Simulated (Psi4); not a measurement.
# [Li2H2O2]+ ((LiOH)2 ring) at 3 levels

We compute a comparison of 3 runs (U-wB97X-V/aug-cc-pVDZ, UDSD-PBEP86/aug-cc-pVDZ, UMP3/aug-cc-pVDZ) of [Li2H2O2]+ ((LiOH)2 ring). 

The results are computed with Psi4 1.11.

### 1 Starting point

[Li2H2O2]+: 6 atoms, total charge +1, spin state doublet. Geometry: a GFN2-xTB relaxation, a rough one for these elements and not checked as a minimum. That shape belongs to the parent species and isn't relaxed for this state.

Bond lengths: Li1–O2 1.747 Å, O2–Li3 1.747 Å, Li1–O4 1.748 Å, Li3–O4 1.748 Å, O2–H5 0.955 Å, O4–H6 0.955 Å. Angles: Li1–O2–Li3 79.6°, O2–Li1–O4 100.4°, O2–Li3–O4 100.4°, Li1–O4–Li3 79.6°, Li1–O2–H5 140.2°, Li3–O2–H5 140.2°, Li1–O4–H6 140.3°, Li3–O4–H6 140.2°.

### 2 A single-point energy at U-wB97X-V/aug-cc-pVDZ (run 1)

Input file job.in:

```
memory 1.6 GB

molecule geom {
  1 2
  Li     0.807460    -0.194960     0.749300
  O     -0.356790     1.105830     0.672450
  Li    -0.805350     0.196950    -0.750290
  O      0.357390    -1.105580    -0.672660
  H     -0.608920     1.893940     1.149240
  H      0.606200    -1.896180    -1.148040
  units angstrom
  symmetry c1
}

set {
  reference            uks
  puream               true
  e_convergence        1e-09
  d_convergence        1e-08
  scf_type             pk
  dft_radial_points    99
  dft_spherical_points 590
  maxiter              200
}

E = energy('wb97x-v/aug-cc-pVDZ')
print_variables()
```

Started as:

```console
$ psi4 job.in job.out -n 1
```

job.out:

```text
[...]
  Running in c1 symmetry.
[...]
  Nuclear repulsion =   57.604543519962611
[...]
  Multiplicity = 2
[...]
  Nalpha       = 12
  Nbeta        = 11
[...]
    Number of basis functions: 110
[...]
   @UKS iter   1:  -166.20993157171304   -8.77789e-01   7.29989e-03 ADIIS/DIIS
[...]
   @UKS iter  13:  -166.47005477746583   -5.76961e-12   3.33146e-09 DIIS
[...]
   @S^2 Observed:                7.659424795E-01
[...]
    Orbital Energies [Eh]
    ---------------------
    Alpha Occupied:
       1A    -19.467464     2A    -19.466987     3A     -2.279569
       4A     -2.276321     5A     -1.334253     6A     -1.331130
       7A     -0.833605     8A     -0.796384     9A     -0.697983
      10A     -0.681435    11A     -0.674354    12A     -0.665492
    Alpha Virtual:
      13A     -0.126063    14A     -0.097963    15A     -0.086611
      16A     -0.081324    17A     -0.063135    18A     -0.052492
      19A     -0.049468    20A     -0.049148    21A     -0.043096
      22A     -0.040562    23A     -0.039791    24A     -0.039576
      25A     -0.026626    26A     -0.023168    27A     -0.021683
[...]
  @UKS Final Energy:  -166.47005477746583
   => Energetics <=
    Nuclear Repulsion Energy =             57.6045435199626112
    One-Electron Energy =                -338.0580957382517795
    Two-Electron Energy =                 128.9628127065685703
    DFT Exchange-Correlation Energy =     -15.0768921866082923
    Empirical Dispersion Energy =           0.0000000000000000
    VV10 Nonlocal Energy =                  0.0975769208630701
    Total Energy =                       -166.4700547774658332
[...]
 Multipole Moments:
 ------------------------------------------------------------------------------------
     Multipole            Electronic (a.u.)      Nuclear  (a.u.)        Total (a.u.)
 ------------------------------------------------------------------------------------
 L = 1.  Multiply by 2.5417464519 to convert [e a0] to [Debye]
 Dipole X            :          0.0052647           -0.0045566            0.0007081
 Dipole Y            :          0.0014589           -0.0039975           -0.0025386
 Dipole Z            :         -0.0039503            0.0020676           -0.0018827
 Magnitude           :                                                    0.0032389
[...]
```

Wall time 2.3 min (1 thread of Intel Xeon at 2.70GHz, shared host); peak memory 0.71 GiB.

### 3 The energy at UDSD-PBEP86/aug-cc-pVDZ (density fitting for correlation) (run 2)

Input file calc.in:

```
memory 1.6 GB

molecule geom {
  1 2
  Li
  O 1 r2
  Li 2 r3 1 a3
  O 1 r4 2 a4 3 d4
  H 2 r5 3 a5 4 d5
  H 4 r6 1 a6 2 d6

  r2 = 1.747409
  r3 = 1.746842
  a3 = 79.60643
  r4 = 1.747502
  a4 = 100.40039
  d4 = -0.07775
  r5 = 0.954995
  a5 = 140.19355
  d5 = 179.72399
  r6 = 0.955479
  a6 = 140.26014
  d6 = -179.32618
  symmetry c1
}

set basis aug-cc-pVDZ
set reference uks
set puream true
set e_convergence 1e-09
set d_convergence 1e-08
set scf_type pk
set dft_radial_points 99
set dft_spherical_points 590
set num_frozen_docc 2
set maxiter 200

result, w = energy("dsd-pbep86", return_wfn=True)
print_variables()
```

Started as:

```console
$ psi4 calc.in calc.out -n 1
```

calc.out:

```text
[...]
  Running in c1 symmetry.
[...]
  Nuclear repulsion =   57.604545626304137
[...]
  Multiplicity = 2
[...]
  Nalpha       = 12
  Nbeta        = 11
[...]
    Number of basis functions: 110
[...]
   @UKS iter   1:  -165.77229044008195   -9.99660e-01   6.34109e-03 ADIIS/DIIS
[...]
   @UKS iter  14:  -165.98033800938515    2.81375e-12   9.57639e-09 DIIS
[...]
   @S^2 Observed:                8.087458653E-01
[...]
    Orbital Energies [Eh]
    ---------------------
    Alpha Occupied:
       1A    -20.319205     2A    -20.318080     3A     -2.459110
       4A     -2.455921     5A     -1.450944     6A     -1.447293
       7A     -0.859166     8A     -0.823163     9A     -0.738930
      10A     -0.724813    11A     -0.702440    12A     -0.693829
    Alpha Virtual:
      13A     -0.137887    14A     -0.110004    15A     -0.098063
      16A     -0.093558    17A     -0.073298    18A     -0.061849
      19A     -0.057963    20A     -0.054873    21A     -0.048570
      22A     -0.048300    23A     -0.045679    24A     -0.043723
      25A     -0.032364    26A     -0.029346    27A     -0.027831
[...]
  @UKS Final Energy:  -165.98033800938515
   => Energetics <=
    Nuclear Repulsion Energy =             57.6045456263041373
    One-Electron Energy =                -338.0529836777407127
    Two-Electron Energy =                 120.5901090022362325
    DFT Exchange-Correlation Energy =      -6.1220089601847985
    Empirical Dispersion Energy =           0.0000000000000000
    VV10 Nonlocal Energy =                  0.0000000000000000
    Total Energy =                       -165.9803380093851501
[...]
 Multipole Moments:
 ------------------------------------------------------------------------------------
     Multipole            Electronic (a.u.)      Nuclear  (a.u.)        Total (a.u.)
 ------------------------------------------------------------------------------------
 L = 1.  Multiply by 2.5417464519 to convert [e a0] to [Debye]
 Dipole X            :         -0.0063677            0.0062048           -0.0001629
 Dipole Y            :          0.0069910           -0.0015868            0.0054042
 Dipole Z            :          0.0070273           -0.0000307            0.0069966
 Magnitude           :                                                    0.0088422
[...]
```

Wall time 56 s (1 thread of Intel Xeon at 2.70GHz, shared host); peak memory 0.57 GiB.

### 4 A single-point energy at UMP3/aug-cc-pVDZ (run 3)

Input file job.py:

```python
import psi4

psi4.set_memory(1600000000)
psi4.set_num_threads(1)
psi4.core.set_output_file('psi4.out', False)

m = psi4.geometry("""
1 2
Li     1.52587826    -0.36842101     1.41597179
O     -0.67423538     2.08971584     1.27074633
Li    -1.52189093     0.37218156    -1.41784261
O      0.67536922    -2.08924341    -1.27114317
H     -1.15069203     3.57902790     2.17174885
H      1.14555198    -3.58326088    -2.16948118
units bohr
symmetry c1
no_reorient
no_com
""")

options = {'basis': 'aug-cc-pVDZ', 'reference': 'uhf', 'puream': True, 'e_convergence': 1e-09, 'd_convergence': 1e-08, 'scf_type': 'pk', 'num_frozen_docc': 2, 'maxiter': 200, 'mp_type': 'conv'}
psi4.set_options(options)

e_tot, wfn = psi4.energy('mp3', molecule=m, return_wfn=True)
print(f'mp3 energy: {e_tot:.10f} Eh')
for k, v in sorted(psi4.core.scalar_variables().items()):
    print(f'{k:45s} {v:18.10f}')
```

Started as:

```console
$ python job.py
```

psi4.out:

```text
[...]
  Running in c1 symmetry.
[...]
  Nuclear repulsion =   57.604543558273463
[...]
  Multiplicity = 2
[...]
  Nalpha       = 12
  Nbeta        = 11
[...]
    Number of basis functions: 110
[...]
   @UHF iter   1:  -165.46767323321521   -1.22412e+00   5.65765e-03 DIIS/ADIIS
[...]
   @UHF iter  15:  -165.64717313345855   -8.98126e-12   7.47549e-09 DIIS
[...]
   @S^2 Observed:                8.617092687E-01
[...]
    Orbital Energies [Eh]
    ---------------------
    Alpha Occupied:
       1A    -20.825394     2A    -20.824991     3A     -2.615356
       4A     -2.612174     5A     -1.579155     6A     -1.575529
       7A     -0.930138     8A     -0.893804     9A     -0.820330
      10A     -0.807152    11A     -0.775962    12A     -0.767668
    Alpha Virtual:
      13A     -0.118126    14A     -0.096437    15A     -0.083302
      16A     -0.079547    17A     -0.060817    18A     -0.053831
      19A     -0.052852    20A     -0.049660    21A     -0.045421
      22A     -0.040470    23A     -0.039537    24A     -0.039127
      25A     -0.027597    26A     -0.023819    27A     -0.022355
[...]
  @UHF Final Energy:  -165.64717313345855
   => Energetics <=
    Nuclear Repulsion Energy =             57.6045435582734626
    One-Electron Energy =                -337.9640901060091096
    Two-Electron Energy =                 114.7123734142770957
    Total Energy =                       -165.6471731334585513
  UHF NO Occupations:
  HONO-2 :   10  A 1.9989291
  HONO-1 :   11  A 1.9461350
[...]
 Multipole Moments:
 ------------------------------------------------------------------------------------
     Multipole            Electronic (a.u.)      Nuclear  (a.u.)        Total (a.u.)
 ------------------------------------------------------------------------------------
 L = 1.  Multiply by 2.5417464519 to convert [e a0] to [Debye]
 Dipole X            :         -0.0160302            0.0158927           -0.0001375
 Dipole Y            :         -0.0071922            0.0108281            0.0036359
 Dipole Z            :          0.0075058           -0.0065195            0.0009863
 Magnitude           :                                                    0.0037698
[...]
	SCS-MP2 Total Energy (a.u.)        :  -166.06708152906012
	SOS-MP2 Total Energy (a.u.)        :  -166.06161800268148
[...]
	SOS-PI-MP2 Total Energy (a.u.)     :  -166.09349837723710
[...]
	MP2 Total Energy (a.u.)            :  -166.07800858181739
[...]
	SCS-MP3 Total Energy (a.u.)        :  -166.06963820864584
[...]
	MP3 Total Energy (a.u.)            :  -166.08823530016028
[...]
```

Wall time 51 s (1 thread of Intel Xeon at 2.70GHz, shared host); peak memory 1.6 GiB.

### 5 The series

| run | level | frozen core orbitals | fitting correlation | energy (Eh) | HOMO energy (eV) | LUMO energy (eV) | ⟨S²⟩ | wall time |
| --- | --- | --- | --- | --- | --- | --- | --- | --- |
| 1 | U-wB97X-V/aug-cc-pVDZ | 0 | – | -166.470055 | -15.32 | -9.63 | 0.766 | 2.3 min |
| 2 | UDSD-PBEP86/aug-cc-pVDZ (density fitting for correlation) | 2 | density fitting | -166.210646 | -13.57 | -8.94 | 0.809 | 56 s |
| 3 | UMP3/aug-cc-pVDZ | 2 | none | -166.088235 | -13.41 | -7.09 | 0.862 | 51 s |

### 6 Results

| quantity | value |
| --- | --- |
| run 3: total energy | -166.08824 Eh |
| run 3: HOMO energy (Hartree–Fock orbitals) (highest over α and β) | -13.41 eV |
| run 3: LUMO energy (Hartree–Fock orbitals) (lowest over α and β) | -7.09 eV |
| run 3: correlation energy (2 core orbitals frozen) | -441.1 mEh |
| run 3: ⟨S²⟩ of the reference determinant | 0.862 |

What this shows: Totals of different functionals can't be ranked against each other. Spin contamination of the reference: run 3 ⟨S²⟩ = 0.86. All runs together took 4.1 min, the longest 2.3 min.
